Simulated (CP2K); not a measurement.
**C2H7NOSi (SMILES C=C(O)N[SiH3]) at AM1**

What is the vertical ionisation energy of C2H7NOSi at AM1? 

The results are computed with CP2K 2026.2.

4 further runs of the same task are left out: 2 that didn't finish, 2 set aside as unsound or not needed.

### Step 1. The system as given

The species is C2H7NOSi (12 atoms), meant as a singlet with charge 0. SMILES: `C=C(O)N[SiH3]`. The shape comes from a force field and isn't a relaxed structure. This is one conformer, not always the lowest.

Bond lengths: C1–C2 1.266 Å, C2–O3 1.361 Å, C2–N4 1.433 Å, N4–Si5 1.663 Å, C1–H6 1.122 Å, C1–H7 1.116 Å, O3–H8 0.995 Å, N4–H9 0.995 Å, Si5–H10 1.498 Å, Si5–H11 1.461 Å, Si5–H12 1.476 Å. Some angles: C1–C2–O3 116.5°, C1–C2–N4 128.7°, O3–C2–N4 114.8°, C2–N4–Si5 132.1°, C2–C1–H6 123.5°, C2–C1–H7 124.7°, C2–O3–H8 103.3°, C2–N4–H9 107.0°, Si5–N4–H9 115.6°, N4–Si5–H10 105.4°.

### Step 2. The energy at AM1

Contents of run.inp:

```
&GLOBAL
   PROJECT run
   RUN_TYPE ENERGY
   PRINT_LEVEL MEDIUM
&END GLOBAL

&FORCE_EVAL
   METHOD QS
   &DFT
      # Quickstep
      &QS
         METHOD AM1
         EPS_DEFAULT 1.0E-10
         &SE
            &COULOMB
               CUTOFF [angstrom] 50
               RC_RANGE [angstrom] 0
            &END COULOMB
            &EXCHANGE
               CUTOFF [angstrom] 50
               RC_RANGE [angstrom] 0
            &END EXCHANGE
         &END SE
      &END QS
      &POISSON
         PERIODIC NONE
         POISSON_SOLVER ANALYTIC
      &END POISSON
      # SCF settings
      &SCF
         SCF_GUESS ATOMIC
         EPS_SCF 1.0E-06
         MAX_SCF 40
         &OT
            MINIMIZER CG
            PRECONDITIONER FULL_ALL
         &END OT
         &OUTER_SCF
            EPS_SCF 1.0E-06
            MAX_SCF 10
         &END OUTER_SCF
      &END SCF
      &PRINT
         &MOMENTS
            PERIODIC F
            REFERENCE COM
            MAX_MOMENT 1
         &END MOMENTS
         &MO_CUBES
            NLUMO 1
            NHOMO -1
            WRITE_CUBE F
         &END MO_CUBES
         &HIRSHFELD OFF
         &END HIRSHFELD
      &END PRINT
   &END DFT
   # atoms, cell and kinds
   &SUBSYS
      &CELL
         ABC 16.9 15.4 16.2
         PERIODIC NONE
      &END CELL
      &COORD
         UNIT bohr
         C     -3.0243177     1.0323574     0.8184404
         C     -1.2228418    -0.4246215     1.4118144
         O     -1.5473078    -1.8436168     3.5315202
         N      1.1481976    -0.7872599     0.1547686
         Si     2.3674489     0.4843368    -2.4473843
         H     -4.7855424     1.2485421     1.9800550
         H     -3.0345222     2.3047100    -0.8645497
         H     -0.4837699    -3.3589882     3.2051645
         H      2.3908815    -1.3044779     1.4666164
         H      3.3279967     3.0290420    -1.6597465
         H      0.4663844     0.6555460    -4.4427461
         H      4.5425237    -1.1400718    -3.0898912
      &END COORD
      &TOPOLOGY
         &CENTER_COORDINATES
         &END CENTER_COORDINATES
      &END TOPOLOGY
   &END SUBSYS
&END FORCE_EVAL
```

Run with:

```sh
$ OMP_NUM_THREADS=1 cp2k.psmp -i run.inp -o run.out
```

Standard output (excerpt; [...] marks lines left out):

```text
CP2K| version string:                                       CP2K version 2026.2
[...]
 GLOBAL| Method name                                                        CP2K
[...]
 GLOBAL| Run type                                                         ENERGY
[...]
                             - Atoms:                                         12
[...]
                             - Spherical basis functions:                     27
[...]
 Number of electrons:                                                         30
[...]
     1 OT CG       0.15E+00    0.0     0.33746396       -29.3398666217 -2.93E+01
[...]
     5 OT CG       0.43E+00    0.0     0.00000075       -35.3826821353 -7.94E-10
  *** SCF run converged in     5 steps ***
  Core-core repulsion energy [eV]:                           2267.31112030126678
  Core Hamiltonian energy [eV]:                             -1526.81198582677712
  Two-electron integral energy [eV]:                        -3406.62175986294187
  Electronic energy [eV]:                                   -3230.12286575824783
  Total energy [eV]:                                         -962.81174545698104
  Atomic reference energy [eV]:                               961.73515978987245
  Heat of formation [kcal/mol]:                               -24.82665723850561
[...]
 SE_DIPOLE| Moment [Debye]         -1.49088543       0.62982383       0.78899703
 SE_DIPOLE| Derivative [a.u.]       0.00000000       0.00000000       0.00000000
 *** WARNING in qs_scf_post_se.F:140 :: Printing of MO cube files not ***
 *** implemented for Semi-Empirical method.                           ***
 ENERGY| Total FORCE_EVAL ( QS ) energy [hartree]            -35.382682135256481
[...]
```

Run time: 1.9 s. Hardware: 1 thread of Intel Xeon Platinum 8488C (Sapphire Rapids), shared host; peak memory 0.18 GiB.

### Step 3. The doublet cation, same level

Contents of calc.inp:

```
&GLOBAL
 PROJECT calc
 RUN_TYPE ENERGY
 PRINT_LEVEL MEDIUM
&END GLOBAL
&FORCE_EVAL
 METHOD QS
 &DFT
  CHARGE 1
  MULTIPLICITY 2
  UKS T
  &QS
   METHOD AM1
   EPS_DEFAULT 1.0E-10
   &SE
    &COULOMB
     CUTOFF [angstrom] 50
     RC_RANGE [angstrom] 0
    &END COULOMB
    &EXCHANGE
     CUTOFF [angstrom] 50
     RC_RANGE [angstrom] 0
    &END EXCHANGE
   &END SE
  &END QS
  ! cluster boundary conditions
  &POISSON
   PERIODIC NONE
   POISSON_SOLVER ANALYTIC
  &END POISSON
  &SCF
   SCF_GUESS ATOMIC
   EPS_SCF 1.0E-06
   MAX_SCF 100
   ADDED_MOS 8
   &DIAGONALIZATION
    ALGORITHM STANDARD
   &END DIAGONALIZATION
   &MIXING
    METHOD DIRECT_P_MIXING
    ALPHA 0.4
   &END MIXING
  &END SCF
  ! extra output
  &PRINT
   &MOMENTS
    PERIODIC F
    REFERENCE COM
    MAX_MOMENT 1
   &END MOMENTS
   &MO ON
    ENERGIES T
    OCCUPATION_NUMBERS T
    NDIGITS 6
    &EACH
     QS_SCF 0
    &END EACH
    ADD_LAST NUMERIC
   &END MO
   &HIRSHFELD OFF
   &END HIRSHFELD
  &END PRINT
 &END DFT
 &SUBSYS
  &CELL
   ABC 16.9 15.4 16.2
   PERIODIC NONE
  &END CELL
  &COORD
   UNIT bohr
   C     -3.0243177     1.0323574     0.8184404
   C     -1.2228418    -0.4246215     1.4118144
   O     -1.5473078    -1.8436168     3.5315202
   N      1.1481976    -0.7872599     0.1547686
   Si     2.3674489     0.4843368    -2.4473843
   H     -4.7855424     1.2485421     1.9800550
   H     -3.0345222     2.3047100    -0.8645497
   H     -0.4837699    -3.3589882     3.2051645
   H      2.3908815    -1.3044779     1.4666164
   H      3.3279967     3.0290420    -1.6597465
   H      0.4663844     0.6555460    -4.4427461
   H      4.5425237    -1.1400718    -3.0898912
  &END COORD
  &TOPOLOGY
   &CENTER_COORDINATES
   &END CENTER_COORDINATES
  &END TOPOLOGY
 &END SUBSYS
&END FORCE_EVAL
```

Run with:

```sh
$ OMP_NUM_THREADS=1 cp2k.psmp -i calc.inp -o calc.out
```

Standard output (excerpt; [...] marks lines left out):

```text
CP2K| version string:                                       CP2K version 2026.2
[...]
 GLOBAL| Method name                                                        CP2K
[...]
 GLOBAL| Run type                                                         ENERGY
[...]
                             - Atoms:                                         12
[...]
                             - Spherical basis functions:                     27
[...]
 Number of electrons:                                                         15
[...]
     1 P_Mix/Diag. 0.40E+00    0.0     0.38179522       -27.0449377578 -2.70E+01
[...]
    24 DIIS/Diag.  0.18E-06    0.0     0.00000070       -35.0659549105 -1.61E-11
  *** SCF run converged in    24 steps ***
  Core-core repulsion energy [eV]:                           2267.31112030126678
  Core Hamiltonian energy [eV]:                             -1494.22765985112756
  Two-electron integral energy [eV]:                        -3454.55323963392266
  Electronic energy [eV]:                                   -3221.50427966808866
  Total energy [eV]:                                         -954.19315936682176
  Atomic reference energy [eV]:                               961.73515978987245
  Heat of formation [kcal/mol]:                               173.92267528382371
[...]
 SE_DIPOLE| Moment [Debye]          0.07138213      -0.01298526       0.07830350
 SE_DIPOLE| Derivative [a.u.]       0.00000000       0.00000000       0.00000000
 ENERGY| Total FORCE_EVAL ( QS ) energy [hartree]            -35.065954910518784
[...]
```

It took 1.4 s on 1 thread of Intel Xeon Platinum 8488C (Sapphire Rapids), shared host; peak memory 0.18 GiB.

### Step 4. Results

At AM1:

```
                                          quantity           value
                    singlet C2H7NOSi: total energy    -35.38268 Eh
                   singlet C2H7NOSi: dipole moment          1.80 D
               singlet C2H7NOSi: heat of formation  -24.8 kcal/mol
                      doublet cation: total energy    -35.06595 Eh
doublet cation: HOMO energy (highest over α and β)       -15.63 eV
 doublet cation: LUMO energy (lowest over α and β)        -8.12 eV
                 doublet cation: heat of formation  173.9 kcal/mol
vertical ionisation energy (to the doublet cation)        8.619 eV
```

What this shows: Removing an electron at fixed nuclei costs 8.62 eV (199 kcal/mol).
